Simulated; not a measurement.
# Sn2SeS (ordered alloy on rocksalt lattice): from bands to localised orbitals, part 3 of 4

Aim: build maximally localised Wannier functions for Sn2SeS (ordered alloy on rocksalt lattice) from several sets of trial orbitals, and check spreads and centres, and how well the models interpolate the bands. The runs, in order: PBE, anion s p, 4×4×4; PBE, anion s p, 4×4×2; PBE, anion s p, 6×6×4; PBE, anion p, 4×4×4; PBE, all s p, disentangled, 4×4×4; r2SCAN, anion s p, 4×4×4; r2SCAN, anion p, 4×4×4; HSE06, anion s p, 4×4×4; HSE06, all s p, disentangled, 4×4×4 (level, trial orbitals, Wannier mesh).

Plane waves, PAW; no spin-orbit coupling unless a run is so named.

## Step 6: PBE, all s p, disentangled, 4×4×4

File input.yaml:

```yaml
crystal:
  lattice:
    - [4.1743298384, 0.0, 0.0]
    - [0.0, 4.1743298384, 0.0]
    - [0.0, 0.0, 5.9301221255]
  atoms:
    - { symbol: S, position: [0.0, 0.0, 0.0] }
    - { symbol: Sn, position: [0.0, 0.0, 0.5] }
    - { symbol: Se, position: [0.5, 0.5, 0.5] }
    - { symbol: Sn, position: [0.5, 0.5, 0.0] }
kpoints:
  mp_grid: { grid: [6, 6, 4] }
  band_path:
    path:
      - [[0.0, 0.0, 0.0], [5.916879459632e-51, 0.5, -5.466638023626e-35], [0.5, 0.5, -2.150166600134e-34], [0.0, 0.0, 0.0], [-6.405435132162e-51, -1.176257226042e-51, 0.5], [-6.405435132162e-51, 0.5, 0.5], [0.5, 0.5, 0.5], [-6.405435132162e-51, -1.176257226042e-51, 0.5]]
      - [[5.916879459632e-51, 0.5, -5.466638023626e-35], [-6.405435132162e-51, 0.5, 0.5]]
      - [[0.5, 0.5, -2.150166600134e-34], [0.5, 0.5, 0.5]]
    npoints: 10
hamiltonian:
  xc: pbe
scf:
  occupations: { method: fermi_dirac, width: 0.02 }
  n_extra_bands: 16
output:
  forces: false
  stress: false
  eigenvalues: true
  wannier:
    kmesh: [4, 4, 4]
    projections:
      - { species: S, l: s, shell: 3 }
      - { species: S, l: p, shell: 3 }
      - { species: Se, l: s, shell: 4 }
      - { species: Se, l: p, shell: 4 }
      - { species: Sn, l: s, shell: 5 }
      - { species: Sn, l: p, shell: 5 }
    minimise: true
    write_hr: true
    conv_tol: 1.0e-08
    max_iter: 3000
    disentanglement: { window: [-17.04, 25.43], frozen_window: [0.96, 10.93] }
```

The run is started by

```console
$ dft run input.yaml --threads 4 --pin off --max-ram 3686MiB --backend cpu --events-out ev --progress --plain --runs-dir out
```

Output:

```text
Warning: RAYON_NUM_THREADS=4 ignored (pool sized by the plan → 4); use --threads N
scf.n_extra_bands = 16 over 25 filled bands (N_el = 50.0): the run solves 41 bands
Engine: dft, aarch64-unknown-linux-gnu
Pseudopotentials: kind: paw
Pseudopotential: S, paw, valence charge 6, recommended cutoff 420 eV (normal), S.paw
Pseudopotential: Sn, paw, valence charge 14, recommended cutoff 420 eV (normal), Sn.paw
Pseudopotential: Se, paw, valence charge 16, recommended cutoff 420 eV (normal), Se.paw
Functional definition: PBE
  parameter kappa = 0.804
  parameter beta = 0.06672455060314922
  exchange = pbe_x(kappa = kappa, mu = beta*pi^2/3)
  correlation = pbe_c(beta = beta)
Crystal: 4 atoms, lattice volume = 103.333 Å³
Basis set: ecut = 420 eV, 1963 PW (Γ)
Bands: 41, of which v1, the nominal top of the filled ones, is band 25 counted from 1 (24 counted from 0)
Symmetry: 16 space group operations
Space group: P4/mmm (ITA 123), of the structure as read, at distance tolerance 4.7e-5 Å
k-points: 30 of 144
Non-local potential: S, projectors of the file, l = 0: 2, l = 1: 2, l = 2: 2
Non-local potential: Sn, projectors of the file, l = 0: 2, l = 1: 2, l = 2: 2, l = 3: 2
Non-local potential: Se, projectors of the file, l = 0: 2, l = 1: 2, l = 2: 3, l = 3: 1
PAW form: soft (Blöchl's): semilocal exchange-correlation on the pseudo side does not see the compensation charge
PAW one-centre angular grid: S, 110 points (default); XC on 64 Gauss nodes
PAW one-centre angular grid: Sn, 590 points (default); XC on 64 Gauss nodes
PAW one-centre angular grid: Se, 590 points (default); XC on 64 Gauss nodes
Initial density: superposition of atomic densities (neutral atoms: chi_scale 0, normalization atom), corrected by the library's trained network
Initial wavefunctions: pseudopotential atomic-orbital guess
Functional: x = pbe(κ = 0.804, μ = 0.2195149727645171), c = pbe(β = 0.06672455060314922)
SCF iter   1: F=—  HF=-18421.199211 eV  |F-HF|=—  |Δ(HF+E_count)|=         —  Δρ=7.40e-4  dr2=8.05e-4  ethr=1.77e-3  ⟨swp⟩=7.1  Hψ=5888  notcnv=0  defer=112
preconditioner: auto → Resta (q_TF=auto, 2.417 Å⁻¹)  ε∞=2.2  [insulator: Δε(μ)=0.489 eV  Ē_g=20.767 eV  σ=0.020 eV  W_gap=1.00  n_scr=28 (ndim 8)  ℏωp=23.1 eV  f_vac=0.004  D(μ)=0.00/eV (n_scr^D=0)  ε∞_Penn≈2.2]
SCF iter   2: F=—  HF=-18421.197843 eV  |F-HF|=—  |Δ(HF+E_count)|=   1.37e-3  Δρ=4.64e-4  dr2=2.69e-4  ethr=1.61e-6  ⟨swp⟩=2.2  Hψ=2339  notcnv=0  defer=243
SCF iter   3: F=—  HF=-18421.197836 eV  |F-HF|=—  |Δ(HF+E_count)|=   7.50e-6  Δρ=1.70e-4  dr2=4.48e-5  ethr=5.39e-7  ⟨swp⟩=2.5  Hψ=1599  notcnv=0  defer=243
SCF iter   4: F=—  HF=-18421.197853 eV  |F-HF|=—  |Δ(HF+E_count)|=   1.75e-5  Δρ=7.02e-5  dr2=4.08e-6  ethr=8.97e-8  ⟨swp⟩=2.5  Hψ=1470  notcnv=0  defer=243
SCF iter   5: F=—  HF=-18421.197851 eV  |F-HF|=—  |Δ(HF+E_count)|=   1.99e-6  Δρ=2.40e-5  dr2=5.88e-7  ethr=8.17e-9  ⟨swp⟩=2.1  Hψ=1475  notcnv=0  defer=243
SCF iter   6: F=-18421.197851 eV  HF=-18421.197851 eV  |F-HF|=3.22e-9  |Δ(HF+E_count)|=   3.15e-7  Δρ=2.73e-6  dr2=8.05e-9  ethr=2.00e-10  ⟨swp⟩=10.0  Hψ=6015  notcnv=0
SCF 1 converged in 6 iterations: F = -18421.197851 eV  dr2 = 8.05e-9
NSCF: frozen V_eff on 93 k-points
NSCF: frozen V_eff on 22 k-points
the Wannier pass solved 22 of the 64 points of its mesh, and has the states at the others by symmetry: states obtained by the crystal's operations at points that were solved too leave a residual of 3.64e-13 eV (read by the count's bands and the next), within 6.67e-6 eV
NSCF: frozen V_eff on 22 k-points
the Wannier pass solved 22 of the 64 points of its mesh, and has the states at the others by symmetry: states obtained by the crystal's operations at points that were solved too leave a residual of 4.47e-13 eV (read by the count's bands and the next), within 6.67e-6 eV
SCF converged after 6 iterations
Free energy (F): -18421.197851 eV
Harris-Foulkes:  -18421.197851 eV  (|F-HF|=3.22e-9)
Internal energy: -18421.197851 eV  (E = F + TS)
E sigma→0 (E₀):  -18421.197851 eV
Entropy (-TS):   -0.000000 eV (-0.000 meV/atom)
Fermi energy:    9.191910 eV
--- Per-component energies (eV) ---
  E_band       = -580.324499
  E_kinetic    = 594.163272
  E_local      = -4608.926556  (includes V_loc(G=0)·N_el)
  E_nonlocal   = -633.020206
  E_hartree    = 2465.078394
  E_xc         = -968.137819
  E_vxc        = -378.946625  (∫ρ·V_xc dr)
  E_paw        = -10776.330491  (= ΣΔE_a)
  E_vpaw       = -483.747563  (= ΣTr[D̂ρ^β])
  E_aug_tail   = -0.000598  (compensation charges beyond the density's cutoff)
  E_ewald      = -4494.023846
  E_smearing   = -0.000000  (= −TS)
  E_closure    = -0.000000  (closes the sum)
  Σ components = -18421.197851   (vs F -18421.197851, Δ=0.00e0)
--- Band table (eV; the first three rows and the last of 30) ---
  k-point 0: bands = ["-38.9420", "-38.9400", "-38.9377", "-38.9365", "-38.9365", "-12.7880", "-12.7635", "-12.7589", "-12.7589", "-12.7459", "-12.7432", "-12.7391", "-12.7295", "-12.7248", "-12.7248", "-5.1124", "-3.6782", "2.9590", "3.2326", "3.9321", "5.0895", "5.0895", "6.4823", "6.4823", "6.5213", "11.9178", "13.3005", "13.4413", "13.4413", "14.3205", "14.3205", "14.6602", "14.7821", "14.8109", "14.8109", "17.0135", "17.0760", "17.3277", "18.6768", "19.2573", "20.9025"]
  k-point 1: bands = ["-38.9420", "-38.9400", "-38.9377", "-38.9365", "-38.9365", "-12.7832", "-12.7632", "-12.7573", "-12.7573", "-12.7453", "-12.7452", "-12.7394", "-12.7302", "-12.7266", "-12.7266", "-4.9797", "-3.8930", "2.3224", "3.2514", "4.8173", "5.2638", "5.2638", "6.2440", "6.2440", "7.5208", "11.2888", "12.1492", "13.2260", "13.2260", "13.2800", "13.9350", "14.0207", "14.0207", "15.9201", "15.9201", "17.2693", "18.1973", "18.6796", "18.7191", "20.3153", "20.5072"]
  k-point 2: bands = ["-38.9420", "-38.9400", "-38.9377", "-38.9365", "-38.9365", "-12.7775", "-12.7629", "-12.7554", "-12.7554", "-12.7482", "-12.7445", "-12.7397", "-12.7309", "-12.7285", "-12.7285", "-4.7665", "-4.1865", "2.3738", "2.5705", "5.6847", "5.6847", "5.7604", "5.7604", "7.0315", "7.1941", "10.8543", "11.1381", "12.7320", "12.9653", "13.2694", "13.2694", "13.6305", "13.6305", "17.7069", "18.0197", "18.0252", "18.0252", "18.3164", "18.3164", "18.9825", "19.1936"]
  k-point 29: bands = ["-38.9420", "-38.9397", "-38.9376", "-38.9365", "-38.9365", "-12.7689", "-12.7637", "-12.7626", "-12.7595", "-12.7595", "-12.7378", "-12.7328", "-12.7328", "-12.7309", "-12.7132", "-3.9555", "-3.4289", "1.9418", "1.9960", "3.8506", "3.8506", "4.1417", "4.1417", "7.7462", "8.0960", "10.4843", "10.4850", "13.1134", "13.1134", "13.8800", "13.8800", "16.2844", "16.2844", "16.3624", "16.3624", "20.0040", "20.6032", "20.8929", "21.4635", "21.8962", "22.4468"]
Wannier search: line search 1 of at most 3000: gauge-dependent spread (as the search counts it) 9.8125818 Å², largest recent change 2.0e0 Å² and fall left 3.8e-3 Å² against conv_tol 1.0e-8 Å², 0 stops escaped
WARN: <dir> by an estimate from the overlaps, the levels of the selected subspace lie 0.025 eV from the frozen bands on average, midway between mesh points. Up to 0.02 eV counts as a good interpolation. More projections, another frozen window or a finer output.wannier.kmesh can bring them closer
WARN: <dir> 56 periodic images of 56 elements of H(R) lie 4.88e-4 to 1.95e-3 Å beyond their element's nearest image, near the 9.77e-4 Å window within which an element is shared among its images; whether they share it moves the interpolated H(k) by 6.1e-3 eV (Frobenius norm, root mean square over the Brillouin zone); at the model's own mesh points H(k) does not change
```

Run time: 10 s. Hardware: 4 threads of Arm Neoverse V1, shared host; peak memory 0.48 GiB.

The windows are typed on the program's own energy scale, on which the last band filled by count tops at 9.11 eV.

The head of wannier.spreads.toml:

```toml
omega_i_ang2 = 20.079272092172516
omega_d_ang2 = 0.0003347599438001187
omega_od_ang2 = 5.1783786672931065
omega_total_ang2 = 25.257985519409424
least_projectability = 0.9502267154951369
b_vectors_match_mmn = true
n_iter = 88
converged = true
rejected_fitted_steps = 0
dis_converged = true
dis_n_iter = 93
dis_n_moved = 0
dis_level_miss = 0.0249272424333846
```

The functions (centres in Å, on-site energies from the top of the filled bands):

| n | x | y | z | spread (Å²) | on-site (eV) | nearest atoms | distance (Å) |
| --- | --- | --- | --- | --- | --- | --- | --- |
| 1 | 0.259 | -0.277 | -0.280 | 1.094 | -4.459 | S1 | 0.47 |
| 2 | 0.099 | -0.090 | 0.455 | 1.103 | -4.474 | S1 | 0.47 |
| 3 | -0.456 | -0.079 | -0.078 | 1.096 | -4.335 | S1 | 0.47 |
| 4 | 0.094 | 0.451 | -0.093 | 1.095 | -4.348 | S1 | 0.47 |
| 5 | 2.375 | 1.798 | 3.255 | 1.253 | -4.402 | Se3 | 0.50 |
| 6 | 2.181 | 1.994 | 2.481 | 1.258 | -4.407 | Se3 | 0.50 |
| 7 | 1.605 | 1.995 | 3.060 | 1.259 | -4.286 | Se3 | 0.50 |
| 8 | 2.180 | 2.569 | 3.061 | 1.259 | -4.283 | Se3 | 0.50 |
| 9 | -0.262 | 0.264 | 3.486 | 2.003 | -0.804 | Sn2 | 0.64 |
| 10 | 2.348 | 2.351 | 0.528 | 1.956 | -0.778 | Sn4 | 0.64 |
| 11 | -0.253 | 0.254 | 2.434 | 2.005 | -0.810 | Sn2 | 0.64 |
| 12 | 0.632 | 0.097 | 2.970 | 1.954 | -0.611 | Sn2 | 0.64 |
| 13 | -0.101 | -0.631 | 2.970 | 1.954 | -0.611 | Sn2 | 0.64 |
| 14 | 2.339 | 2.342 | -0.536 | 1.957 | -0.772 | Sn4 | 0.64 |
| 15 | 1.456 | 2.181 | 0.004 | 2.006 | -0.581 | Sn4 | 0.64 |
| 16 | 2.188 | 1.457 | 0.004 | 2.006 | -0.584 | Sn4 | 0.64 |

The largest hoppings ⟨m, 0|H|n, R⟩, one of each Hermitian pair (signs follow the phases of the functions):

| m | n | R | distance (Å) | t (eV) |
| --- | --- | --- | --- | --- |
| 5 | 6 | 0 0 0 | 0.82 | 2.839 |
| 5 | 7 | 0 0 0 | 0.82 | 2.799 |
| 5 | 8 | 0 0 0 | 0.82 | -2.798 |
| 6 | 7 | 0 0 0 | 0.82 | -2.790 |
| 6 | 8 | 0 0 0 | 0.82 | 2.789 |
| 7 | 8 | 0 0 0 | 0.81 | 2.741 |
| 1 | 2 | 0 0 0 | 0.78 | -2.643 |
| 1 | 4 | 0 0 0 | 0.77 | -2.611 |
| 1 | 3 | 0 0 0 | 0.77 | 2.605 |
| 2 | 4 | 0 0 0 | 0.77 | -2.602 |
| 2 | 3 | 0 0 0 | 0.77 | 2.597 |
| 3 | 4 | 0 0 0 | 0.76 | 2.555 |
| 6 | 10 | 0 0 0 | 1.99 | 2.189 |
| 10 | 14 | 0 0 0 | 1.06 | 2.007 |

Interpolated bands at the corners of the path, eV from the top of the filled bands (the lowest 8 left out):

| point | e9 | e10 | e11 | e12 | e13 | e14 | e15 | e16 |
| --- | --- | --- | --- | --- | --- | --- | --- | --- |
| Γ | -2.63 | -2.59 | 4.20 | 4.33 | 4.33 | 5.22 | 5.22 | 5.68 |
| X | -0.94 | -0.68 | 0.86 | 1.08 | 1.50 | 1.74 | 4.09 | 4.88 |
| M | -4.04 | -3.93 | 4.77 | 5.00 | 5.00 | 5.46 | 6.04 | 6.04 |
| Γ | -2.63 | -2.59 | 4.20 | 4.33 | 4.33 | 5.22 | 5.22 | 5.68 |
| Z | -2.08 | -1.91 | 1.75 | 2.04 | 4.36 | 4.36 | 4.70 | 4.70 |
| R | -0.29 | -0.15 | 0.32 | 0.46 | 1.02 | 1.06 | 1.21 | 1.21 |
| A | -1.36 | -1.01 | 1.38 | 1.38 | 4.76 | 4.76 | 5.74 | 5.74 |
| Z | -2.08 | -1.91 | 1.75 | 2.04 | 4.36 | 4.36 | 4.70 | 4.70 |
| X | -0.94 | -0.68 | 0.86 | 1.08 | 1.50 | 1.74 | 4.09 | 4.88 |
| R | -0.29 | -0.15 | 0.32 | 0.46 | 1.02 | 1.06 | 1.21 | 1.21 |
| M | -4.04 | -3.93 | 4.77 | 5.00 | 5.00 | 5.46 | 6.04 | 6.04 |
| A | -1.36 | -1.01 | 1.38 | 1.38 | 4.76 | 4.76 | 5.74 | 5.74 |

Along the path each interpolated band stays within 0.03, 0.01, 0.02, 0.02, 0.03, 0.03, 0.04, 0.02, 0.05, 0.03, 0.19, 0.21 and so on, 0.97 at most for the rest, eV of the nearest computed level, from the lowest band up; bands outside the frozen window needn't match, and between the mesh's points a coarse mesh lets the others stray too.

## Step 7: r2SCAN, anion s p, 4×4×4

input.yaml: that of step 6 with these lines changed.

```diff
@@ -19,6 +19,6 @@
 hamiltonian:
-  xc: pbe
+  xc: r2scan
 scf:
   occupations: { method: fermi_dirac, width: 0.02 }
-  n_extra_bands: 16
+  n_extra_bands: 6
 output:
@@ -34,4 +34,2 @@
       - { species: Se, l: p, shell: 4 }
-      - { species: Sn, l: s, shell: 5 }
-      - { species: Sn, l: p, shell: 5 }
     minimise: true
@@ -40,2 +38 @@
     max_iter: 3000
-    disentanglement: { window: [-17.04, 25.43], frozen_window: [0.96, 10.93] }
```

The run is started by

```console
$ dft run input.yaml --threads 4 --pin off --max-ram 3686MiB --backend cpu --events-out ev --progress --plain --runs-dir out
```

Output (excerpt; [...] marks lines left out):

```text
Warning: RAYON_NUM_THREADS=4 ignored (pool sized by the plan → 4); use --threads N
scf.n_extra_bands = 6 over 25 filled bands (N_el = 50.0): the run solves 31 bands
[...]
Pseudopotentials: kind: paw
Pseudopotential: S, paw, valence charge 6, recommended cutoff 500 eV (meta_gga), S.paw
Pseudopotential: Sn, paw, valence charge 14, recommended cutoff 500 eV (meta_gga), Sn.paw
Pseudopotential: Se, paw, valence charge 16, recommended cutoff 500 eV (meta_gga), Se.paw
[...]
SCF converged after 7 iterations
Free energy (F): -18462.769546 eV
[...]
E sigma→0 (E₀):  -18462.769545 eV
Entropy (-TS):   -0.000002 eV (-0.001 meV/atom)
Fermi energy:    9.277616 eV
[...]
--- Band table (eV; the first three rows and the last of 30) ---
[...]
Wannier search: line search 1 of at most 3000: gauge-dependent spread (as the search counts it) 4.7460943 Å², largest recent change 1.9e-1 Å² and fall left 4.0e-4 Å² against conv_tol 1.0e-8 Å², 0 stops escaped
```

Run time: 8.3 s. Hardware: 4 threads of Arm Neoverse V1, shared host; peak memory 0.62 GiB.

wannier.win names the bands that the functions span: 16-17, combinations of 18-25 (counted from 1; 25 are filled). Combinations are drawn from entangled bands, so such a model needn't follow any one band.

The head of wannier.spreads.toml:

```toml
omega_i_ang2 = 16.15505229054017
omega_d_ang2 = 0.0017965506852485361
omega_od_ang2 = 2.68662056320604
omega_total_ang2 = 18.84346940443146
least_projectability = 0.6721513913473404
b_vectors_match_mmn = true
n_iter = 61
converged = true
rejected_fitted_steps = 2
```

The functions (centres in Å, on-site energies from the highest level of the last filled band):

| n | x | y | z | spread (Å²) | on-site (eV) | nearest atoms | distance (Å) |
| --- | --- | --- | --- | --- | --- | --- | --- |
| 1 | 0.398 | 0.338 | -0.199 | 2.168 | -6.983 | S1 | 0.56 |
| 2 | 0.014 | 0.020 | 0.531 | 2.631 | -6.564 | S1 | 0.53 |
| 3 | -0.508 | 0.161 | -0.164 | 2.167 | -6.906 | S1 | 0.56 |
| 4 | 0.091 | -0.528 | -0.151 | 2.167 | -6.876 | S1 | 0.56 |
| 5 | 1.685 | 2.456 | 3.182 | 2.353 | -7.321 | Se3 | 0.59 |
| 6 | 2.069 | 2.109 | 2.398 | 2.627 | -6.999 | Se3 | 0.57 |
| 7 | 2.627 | 2.237 | 3.134 | 2.364 | -7.208 | Se3 | 0.59 |
| 8 | 1.976 | 1.536 | 3.126 | 2.367 | -7.188 | Se3 | 0.59 |

Along the path each interpolated band stays within 0.04, 0.04, 1.78, 1.80, 0.73, 0.33, 1.68, 1.48 eV of the nearest computed level, from the lowest band up.

Misses of an eV or more mean that the model does not follow those bands.

## Step 8: r2SCAN, anion p, 4×4×4

input.yaml: that of step 7 with these lines changed.

```diff
@@ -29,7 +29,3 @@
     kmesh: [4, 4, 4]
-    projections:
-      - { species: S, l: s, shell: 3 }
-      - { species: S, l: p, shell: 3 }
-      - { species: Se, l: s, shell: 4 }
-      - { species: Se, l: p, shell: 4 }
+    projections: [{ species: S, l: p, shell: 3 }, { species: Se, l: p, shell: 4 }]
     minimise: true
```

The run is started by

```console
$ dft run input.yaml --threads 4 --pin off --max-ram 3686MiB --backend cpu --events-out ev --progress --plain --runs-dir out
```

Output (excerpt; [...] marks lines left out):

```text
Warning: RAYON_NUM_THREADS=4 ignored (pool sized by the plan → 4); use --threads N
scf.n_extra_bands = 6 over 25 filled bands (N_el = 50.0): the run solves 31 bands
[...]
Pseudopotentials: kind: paw
Pseudopotential: S, paw, valence charge 6, recommended cutoff 500 eV (meta_gga), S.paw
Pseudopotential: Sn, paw, valence charge 14, recommended cutoff 500 eV (meta_gga), Sn.paw
Pseudopotential: Se, paw, valence charge 16, recommended cutoff 500 eV (meta_gga), Se.paw
[...]
SCF converged after 7 iterations
Free energy (F): -18462.769546 eV
[...]
E sigma→0 (E₀):  -18462.769545 eV
Entropy (-TS):   -0.000002 eV (-0.001 meV/atom)
Fermi energy:    9.277616 eV
[...]
--- Band table (eV; the first three rows and the last of 30) ---
[...]
Wannier search: line search 1 of at most 3000: gauge-dependent spread (as the search counts it) 0.2499074 Å², largest recent change 1.4e-2 Å² and fall left 1.6e-5 Å² against conv_tol 1.0e-8 Å², 0 stops escaped
```

Run time: 8.2 s. Hardware: 4 threads of Arm Neoverse V1, shared host; peak memory 0.62 GiB.

wannier.win names the bands that the functions span: combinations of 18-25 (counted from 1; 25 are filled). Combinations are drawn from entangled bands, so such a model needn't follow any one band.

The head of wannier.spreads.toml:

```toml
omega_i_ang2 = 18.42740178440907
omega_d_ang2 = 0.00000000000000000000000005504663436709969
omega_od_ang2 = 0.24353561013704764
omega_total_ang2 = 18.67093739454612
least_projectability = 0.6721513913473387
b_vectors_match_mmn = true
n_iter = 28
converged = true
rejected_fitted_steps = 1
```

The functions (centres in Å, on-site energies from the highest level of the last filled band):

| n | x | y | z | spread (Å²) | on-site (eV) | nearest atoms | distance (Å) |
| --- | --- | --- | --- | --- | --- | --- | --- |
| 1 | 0.000 | 0.000 | 0.000 | 3.364 | -4.430 | S1 | 0.00 |
| 2 | 0.000 | 0.000 | 0.000 | 2.841 | -4.497 | S1 | 0.00 |
| 3 | 0.000 | 0.000 | 0.000 | 2.841 | -4.497 | S1 | 0.00 |
| 4 | 2.087 | 2.087 | 2.965 | 3.411 | -4.736 | Se3 | 0.00 |
| 5 | 2.087 | 2.087 | 2.965 | 3.107 | -4.770 | Se3 | 0.00 |
| 6 | 2.087 | 2.087 | 2.965 | 3.107 | -4.770 | Se3 | 0.00 |

Along the path each interpolated band stays within 1.78, 1.80, 0.59, 0.36, 1.67, 1.48 eV of the nearest computed level, from the lowest band up.

Misses of an eV or more mean that the model does not follow those bands.

## Step 9: HSE06, anion s p, 4×4×4

File input.yaml:

```yaml
crystal:
  lattice:
    - [4.1743298384, 0.0, 0.0]
    - [0.0, 4.1743298384, 0.0]
    - [0.0, 0.0, 5.9301221255]
  atoms:
    - { symbol: S, position: [0.0, 0.0, 0.0] }
    - { symbol: Sn, position: [0.0, 0.0, 0.5] }
    - { symbol: Se, position: [0.5, 0.5, 0.5] }
    - { symbol: Sn, position: [0.5, 0.5, 0.0] }
kpoints:
  mp_grid: { grid: [4, 4, 4] }
  band_path:
    path:
      - [0.0, 0.0, 0.0]
      - [0.0, 0.5, 0.0]
      - [0.5, 0.5, 0.0]
      - [0.0, 0.0, 0.5]
      - [0.0, 0.5, 0.5]
      - [0.5, 0.5, 0.5]
      - [0.053385, -0.5, 0.497965]
      - [-0.067708, -0.5, 0.494466]
      - [0.05, 0.5, 0.5]
    npoints: 1
hamiltonian:
  xc: hse06
scf:
  occupations: { method: fermi_dirac, width: 0.02 }
  n_extra_bands: 6
output:
  forces: false
  stress: false
  eigenvalues: true
  wannier:
    kmesh: [4, 4, 4]
    projections:
      - { species: S, l: s, shell: 3 }
      - { species: S, l: p, shell: 3 }
      - { species: Se, l: s, shell: 4 }
      - { species: Se, l: p, shell: 4 }
    minimise: true
    write_hr: true
    conv_tol: 1.0e-08
    max_iter: 3000
```

The run is started by

```console
$ dft run input.yaml --threads 4 --pin off --max-ram 3686MiB --backend cpu --events-out ev --progress --plain --runs-dir out
```

Output (excerpt; [...] marks lines left out):

```text
Warning: RAYON_NUM_THREADS=4 ignored (pool sized by the plan → 4); use --threads N
scf.n_extra_bands = 6 over 25 filled bands (N_el = 50.0): the run solves 31 bands
[...]
Pseudopotentials: kind: paw
Pseudopotential: S, paw, valence charge 6, recommended cutoff 420 eV (normal), S.paw
Pseudopotential: Sn, paw, valence charge 14, recommended cutoff 420 eV (normal), Sn.paw
Pseudopotential: Se, paw, valence charge 16, recommended cutoff 420 eV (normal), Se.paw
[...]
Free energy (F): -18431.154298 eV
Frozen-core exchange: fock
[...]
E sigma→0 (E₀):  -18431.154290 eV
Entropy (-TS):   -0.000017 eV (-0.004 meV/atom)
Fermi energy:    9.203632 eV
[...]
--- Band table (eV; the first three rows and the last of 18) ---
[...]
Wannier search: line search 1 of at most 3000: gauge-dependent spread (as the search counts it) 4.7506006 Å², largest recent change 1.9e-1 Å² and fall left 3.9e-4 Å² against conv_tol 1.0e-8 Å², 0 stops escaped
```

It took 2.9 min on 4 threads of Arm Neoverse V1, shared host; peak memory 2.4 GiB.

wannier.win names the bands that the functions span: 16-17, combinations of 18-25 (counted from 1; 25 are filled by count, though the bands overlap). Combinations are drawn from entangled bands, so such a model needn't follow any one band.

The head of wannier.spreads.toml:

```toml
omega_i_ang2 = 15.954188458988199
omega_d_ang2 = 0.0018033436321222784
omega_od_ang2 = 2.6775220219004896
omega_total_ang2 = 18.63351382452081
least_projectability = 0.676421103791192
b_vectors_match_mmn = true
n_iter = 60
converged = true
rejected_fitted_steps = 2
```

The functions (centres in Å, on-site energies from the highest level of the last filled band):

| n | x | y | z | spread (Å²) | on-site (eV) | nearest atoms | distance (Å) |
| --- | --- | --- | --- | --- | --- | --- | --- |
| 1 | 0.383 | 0.350 | -0.206 | 2.135 | -7.520 | S1 | 0.56 |
| 2 | 0.019 | 0.023 | 0.532 | 2.593 | -7.091 | S1 | 0.53 |
| 3 | -0.514 | 0.143 | -0.159 | 2.130 | -7.416 | S1 | 0.56 |
| 4 | 0.105 | -0.525 | -0.151 | 2.131 | -7.396 | S1 | 0.56 |
| 5 | 1.697 | 2.464 | 3.196 | 2.337 | -7.852 | Se3 | 0.59 |
| 6 | 2.060 | 2.116 | 2.396 | 2.604 | -7.518 | Se3 | 0.57 |
| 7 | 2.634 | 2.222 | 3.127 | 2.351 | -7.691 | Se3 | 0.59 |
| 8 | 1.968 | 1.536 | 3.123 | 2.353 | -7.681 | Se3 | 0.59 |

(Part 3 of 4 ends here.)
